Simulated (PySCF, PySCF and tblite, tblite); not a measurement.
# C₆H₁₀GeO: a path driven as a shift of bonds, and NMR exchange

Aim: the barrier and rate of a shift of bonds in C₆H₁₀GeO (`COC1=C[C@H]([GeH3])C=C1`), and what it does to NMR lines.

Computed with tblite 0.8.0 (tight binding) and PySCF 2.14.0 (DFT, with response routines of our own); each step states its level. Atoms count from 0 throughout.

## Step 1: The molecule as given

18 atoms, charge 0, multiplicity 1; geometry from: force field or distance geometry start.

Bonds of the start (Å): C0–H10 1.13, C0–H8 1.12, C0–H9 1.10, C0–O1 1.41, C2–C3 1.36, C2–C7 1.45, C3–C4 1.49, C3–H11 1.08, C4–C6 1.48, C4–Ge5 1.94, C4–H12 1.11, C6–C7 1.34, C6–H16 1.07, C7–H17 1.09, Ge5–H13 1.55, Ge5–H14 1.57, Ge5–H15 1.56, O1–C2 1.36.

## Step 2: GFN2-xTB relaxation, start minimum

What the job is given:

```
{"job": {"xc": "GFN2-xTB", "basis": "xTB", "kind": "relax"}, "charge": 0, "multiplicity": 1}
C      2.940600     0.709100    -0.022000
O      2.225900    -0.384000     0.516300
C      0.904800    -0.580600     0.241700
C      0.171700     0.122700    -0.658400
C     -1.197200    -0.452100    -0.593900
Ge    -2.430800     0.954700    -0.076300
C     -1.172900    -1.538100     0.408600
C      0.074500    -1.581500     0.887400
H      4.000400     0.689000     0.327500
H      2.867100     0.761000    -1.114800
H      2.409100     1.632100     0.364600
H      0.549300     0.929200    -1.270200
H     -1.504600    -0.823900    -1.588700
H     -2.058100     1.376500     1.372400
H     -2.292100     2.227900    -0.978700
H     -3.881900     0.380800    -0.136300
H     -2.022700    -2.129000     0.666800
H      0.408200    -2.287400     1.642600
```

Command:

```bash
$ OMP_NUM_THREADS=1 python ens_run.py task.json out
```

The driver reads the study from task.json and runs its stages one after another.

What it wrote:

```text
step      E/eV     max force
  0    -649.64566    1.545
  1    -649.80360    0.952
  2    -649.89932    0.773
  3    -649.94667    0.460
  4    -649.96480    0.386
  5    -649.97620    0.262
  6    -649.98761    0.275
  7    -649.99625    0.287
  8    -650.00369    0.252
  9    -650.00981    0.222
 10    -650.01462    0.159
 11    -650.01736    0.108
 12    -650.01917    0.098
 13    -650.02081    0.086
 14    -650.02225    0.085
 15    -650.02326    0.071
 16    -650.02394    0.064
 17    -650.02463    0.060
 18    -650.02559    0.087
 19    -650.02674    0.077
 20    -650.02776    0.070
 21    -650.02855    0.071
 22    -650.02927    0.076
 23    -650.03001    0.083
 24    -650.03073    0.063
 25    -650.03131    0.056
 26    -650.03181    0.061
 27    -650.03237    0.063
 28    -650.03307    0.072
 29    -650.03384    0.071
 30    -650.03458    0.063
 31    -650.03531    0.072
 32    -650.03599    0.065
 33    -650.03658    0.064
 34    -650.03713    0.057
 35    -650.03771    0.048
 36    -650.03839    0.056
 37    -650.03904    0.056
 38    -650.03950    0.058
 39    -650.03986    0.050
 40    -650.04021    0.045
 41    -650.04046    0.038
 42    -650.04064    0.029
 43    -650.04083    0.034
 44    -650.04106    0.038
 45    -650.04133    0.042
 46    -650.04157    0.036
 47    -650.04176    0.035
 48    -650.04192    0.036
 49    -650.04209    0.046
 50    -650.04225    0.035
 51    -650.04235    0.023
 52    -650.04243    0.018
 53    -650.04251    0.019
 54    -650.04258    0.021
 55    -650.04264    0.018
 56    -650.04269    0.019
 57    -650.04274    0.015
 58    -650.04277    0.014
 59    -650.04279    0.012
 60    -650.04281    0.011
 61    -650.04284    0.012
 62    -650.04287    0.015
 63    -650.04290    0.012
 64    -650.04292    0.010
 65    -650.04293    0.011
 66    -650.04295    0.011
 67    -650.04297    0.011
 68    -650.04298    0.010
 69    -650.04299    0.008
 70    -650.04301    0.013
 71    -650.04303    0.015
 72    -650.04305    0.009
 73    -650.04306    0.010
 74    -650.04309    0.013
 75    -650.04312    0.019
 76    -650.04316    0.017
 77    -650.04317    0.007
 78    -650.04318    0.005
 79    -650.04318    0.005
 80    -650.04319    0.005
 81    -650.04319    0.004
 82    -650.04319    0.004
 83    -650.04319    0.005
 84    -650.04320    0.008
 85    -650.04320    0.008
 86    -650.04321    0.006
 87    -650.04321    0.007
 88    -650.04322    0.007
 89    -650.04323    0.008
 90    -650.04324    0.008
 91    -650.04325    0.006
 92    -650.04326    0.006
 93    -650.04327    0.007
 94    -650.04328    0.009
 95    -650.04329    0.008
 96    -650.04329    0.007
 97    -650.04329    0.005
 98    -650.04330    0.005
 99    -650.04330    0.005
100    -650.04330    0.003
101    -650.04330    0.003
102    -650.04330    0.004
103    -650.04331    0.004
104    -650.04331    0.002
```

Gain 0.398 eV; displacement 0.16 Å root mean square.

## Step 3: Relaxed scan, to the middle

What the job is given:

```
{"job": {"xc": "GFN2-xTB", "basis": "xTB", "coordinate": [["d", [5, 4], 1], ["d", [5, 6], -1]], "kind": "drive"}, "charge": 0, "multiplicity": 1}
C      2.891467     0.692935     0.026247
O      2.176400    -0.324576     0.680770
C      0.897627    -0.513987     0.265337
C      0.184967     0.112920    -0.698044
C     -1.186515    -0.450600    -0.714418
Ge    -2.414587     0.948883     0.002717
C     -1.129119    -1.533226     0.291682
C      0.079690    -1.533087     0.878945
H      3.875960     0.721784     0.489998
H      2.996702     0.479584    -1.042860
H      2.399190     1.663959     0.148522
H      0.506063     0.890495    -1.366868
H     -1.547741    -0.755794    -1.696332
H     -1.952968     1.393560     1.349090
H     -2.441320     2.139845    -0.909317
H     -3.821205     0.440067     0.114996
H     -1.953106    -2.192366     0.500963
H      0.429735    -2.174079     1.666915
```

What it wrote:

```text
point  coordinate     E/eV
  0     -0.669     -650.01838
  1     -0.521     -649.94892
  2     -0.370     -649.83276
  3     -0.205     -649.69143
  4     -0.006     -649.58065
```

The highest point is number 4, 10.1 kcal/mol above the first.

## Step 4: Relaxed scan, from the middle, back

What the job is given:

```
{"job": {"xc": "GFN2-xTB", "basis": "xTB", "coordinate": [["d", [5, 4], 1], ["d", [5, 6], -1]], "kind": "drive"}, "charge": 0, "multiplicity": 1}
C      2.894231     0.643777     0.112805
O      2.024044    -0.188057     0.836956
C      0.807051    -0.417978     0.269400
C      0.301446     0.078728    -0.929570
C     -0.998754    -0.421951    -1.100829
Ge    -2.345159     0.660491     0.287401
C     -1.279779    -1.276964     0.060942
C     -0.140306    -1.251202     0.868805
H      3.797024     0.736588     0.713659
H      3.147179     0.206984    -0.859370
H      2.458869     1.636369    -0.045757
H      0.802315     0.727278    -1.624673
H     -1.513330    -0.495846    -2.044840
H     -1.418337     1.458047     1.140063
H     -3.016009     1.579176    -0.722165
H     -3.514482     0.165017     1.115747
H     -2.039266    -2.041562     0.079974
H     -0.000070    -1.785068     1.789779
```

What it wrote:

```text
point  coordinate     E/eV
  0     -0.142     -649.64291
  1     -0.249     -649.72614
  2     -0.353     -649.82026
  3     -0.447     -649.89679
  4     -0.540     -649.95875
  5     -0.632     -650.00404
  6     -0.724     -650.03119
  7     -0.815     -650.04011
```

## Step 5: Relaxed scan, from the middle, on

job is that of step 4.

What it wrote:

```text
point  coordinate     E/eV
  0      0.120     -649.60508
  1      0.236     -649.67947
  2      0.339     -649.75792
  3      0.440     -649.83733
  4      0.533     -649.89573
  5      0.626     -649.93733
  6      0.720     -649.96186
  7      0.813     -649.97323
```

## Step 6: Nudged elastic band, leg 1

What the job is given:

```
{"job": {"xc": "GFN2-xTB", "basis": "xTB", "kind": "neb"}, "charge": 0, "multiplicity": 1}
C      2.885840     0.688638     0.014076
O      2.174124    -0.333263     0.665343
C      0.893055    -0.518941     0.255391
C      0.177464     0.111992    -0.703217
C     -1.195616    -0.447726    -0.713857
Ge    -2.411373     0.955128     0.017985
C     -1.135760    -1.533629     0.288356
C      0.075898    -1.538014     0.869736
H      3.875112     0.709612     0.467983
H      2.979161     0.486440    -1.058297
H      2.397896     1.659848     0.151727
H      0.497808     0.890076    -1.371817
H     -1.564731    -0.747457    -1.694436
H     -1.932774     1.396285     1.359663
H     -2.442276     2.147273    -0.892344
H     -3.819302     0.453175     0.145046
H     -1.959779    -2.192103     0.499376
H      0.427990    -2.182696     1.653699
```

What it wrote:

```text
image   E - E0 / eV
  0       0.0000
  1       0.0289
  2       0.1459
  3       0.4728
  4       0.1875
  5       0.0894
  6       0.0677
```

The highest point is number 3, 10.9 kcal/mol above the first.

## Step 7: Saddle search, leg 1

What the job is given:

```
{"job": {"xc": "GFN2-xTB", "basis": "xTB", "kind": "saddle"}, "charge": 0, "multiplicity": 1}
C      2.898270     0.649044     0.101308
O      2.032723    -0.190226     0.823605
C      0.813098    -0.422912     0.262687
C      0.314808     0.051380    -0.952407
C     -0.988107    -0.429477    -1.110550
Ge    -2.347908     0.651587     0.316482
C     -1.286839    -1.257379     0.066445
C     -0.144403    -1.225347     0.879146
H      3.805167     0.736167     0.697587
H      3.147339     0.222633    -0.876571
H      2.460985     1.643338    -0.043087
H      0.837035     0.656242    -1.670835
H     -1.513170    -0.494293    -2.049167
H     -1.443573     1.405822     1.233411
H     -2.981090     1.619820    -0.672125
H     -3.547460     0.140481     1.091545
H     -2.035490    -2.032265     0.081377
H     -0.021383    -1.724617     1.821148
```

What it wrote:

```text
step      E/eV     max force
  0    -649.57053   0.0533
  1    -649.57798   0.0404
  2    -649.57957   0.0459
  3    -649.57978   0.0044
lowest wavenumbers (cm-1): -304.4 70.7 123.9 190.0 201.8 234.8
```

Point group C1; 1 imaginary mode, 304i cm⁻¹, carried by C4, C6, Ge5. Steps downhill from it reached both ends.

## Step 8: Shieldings, start: PBE0/pcSseg-1

What the job is given:

```
{"job": {"kind": "nmr", "xc": "PBE0", "basis": "pcSseg-1", "pop": false}, "charge": 0, "multiplicity": 1}
C      2.891467     0.692935     0.026247
O      2.176400    -0.324576     0.680770
C      0.897627    -0.513987     0.265337
C      0.184967     0.112920    -0.698044
C     -1.186515    -0.450600    -0.714418
Ge    -2.414587     0.948883     0.002717
C     -1.129119    -1.533226     0.291682
C      0.079690    -1.533087     0.878945
H      3.875960     0.721784     0.489998
H      2.996702     0.479584    -1.042860
H      2.399190     1.663959     0.148522
H      0.506063     0.890495    -1.366868
H     -1.547741    -0.755794    -1.696332
H     -1.952968     1.393560     1.349090
H     -2.441320     2.139845    -0.909317
H     -3.821205     0.440067     0.114996
H     -1.953106    -2.192366     0.500963
H      0.429735    -2.174079     1.666915
```

What it wrote:

```text
coarse grid: 68400 points
cycle   1  E = -2385.8491456414  dE =  6.009e-01  |g| = 9.883e-01  |ddm| = 4.013e+00
cycle   2  E = -2385.7939126532  dE =  5.523e-02  |g| = 1.086e+00  |ddm| = 1.446e+00
cycle   3  E = -2385.9431650580  dE = -1.493e-01  |g| = 1.576e-01  |ddm| = 9.720e-01
cycle   4  E = -2385.9465900493  dE = -3.425e-03  |g| = 8.186e-02  |ddm| = 1.911e-01
cycle   5  E = -2385.9478704706  dE = -1.280e-03  |g| = 1.475e-02  |ddm| = 8.045e-02
cycle   6  E = -2385.9479214859  dE = -5.102e-05  |g| = 5.140e-03  |ddm| = 1.707e-02
cycle   7  E = -2385.9479271945  dE = -5.709e-06  |g| = 1.024e-03  |ddm| = 5.489e-03
final grid: 145216 points
cycle   8  E = -2385.9479238145  dE =  2.470e-07  |g| = 1.573e-03  |ddm| = 3.562e-03
cycle   9  E = -2385.9479227574  dE =  1.057e-06  |g| = 2.627e-03  |ddm| = 4.049e-03
cycle  10  E = -2385.9479244126  dE = -1.655e-06  |g| = 2.280e-04  |ddm| = 2.445e-03
cycle  11  E = -2385.9479244252  dE = -1.259e-08  |g| = 4.587e-05  |ddm| = 2.452e-04
cycle  12  E = -2385.9479244256  dE = -4.211e-10  |g| = 1.151e-05  |ddm| = 5.366e-05
converged SCF energy = -2385.9479244256

GIAO shielding tensors (ppm)
atom      isotropic    diamagn.    paramagn.     s11        s22        s33       span
  0 C      129.239     245.322    -116.083    100.979    106.123    180.616     79.636
  1 O      231.446     395.383    -163.937    107.423    275.832    311.084    203.660
  2 C       16.388     254.139    -237.751    -63.607     31.473     81.299    144.906
  3 C       81.337     258.338    -177.001     12.400     66.512    165.099    152.699
  4 C      143.498     251.340    -107.842    124.503    150.842    155.149     30.646
  5 Ge    1531.204    2755.569   -1224.365   1409.795   1502.877   1680.939    271.144
  6 C       43.579     255.902    -212.323    -61.359     32.519    159.577    220.936
  7 C       53.003     251.596    -198.594    -39.477     56.169    142.315    181.791
  8 H       27.554      27.383       0.171     23.227     25.853     33.582     10.355
  9 H       28.002      29.185      -1.183     24.813     25.651     33.542      8.730
 10 H       28.049      30.239      -2.189     24.768     26.352     33.028      8.260
 11 H       26.388      34.734      -8.346     23.157     26.399     29.606      6.449
 12 H       28.154      30.872      -2.718     23.985     25.171     35.305     11.320
 13 H       29.162      29.138       0.024     21.996     25.644     39.846     17.850
 14 H       27.663      29.348      -1.685     20.821     22.788     39.378     18.557
 15 H       27.581      29.173      -1.592     20.605     22.289     39.849     19.244
 16 H       24.910      32.157      -7.246     22.956     24.231     27.543      4.587
 17 H       25.105      31.371      -6.266     22.900     25.027     27.388      4.488
```

Wall time 35 s (1 thread of Arm Neoverse V1, shared host); peak memory 0.99 GiB.

In short: HOMO -6.12 eV, LUMO -0.41 eV; dipole 1.16 D.

(Continued in part 2 of 2.)
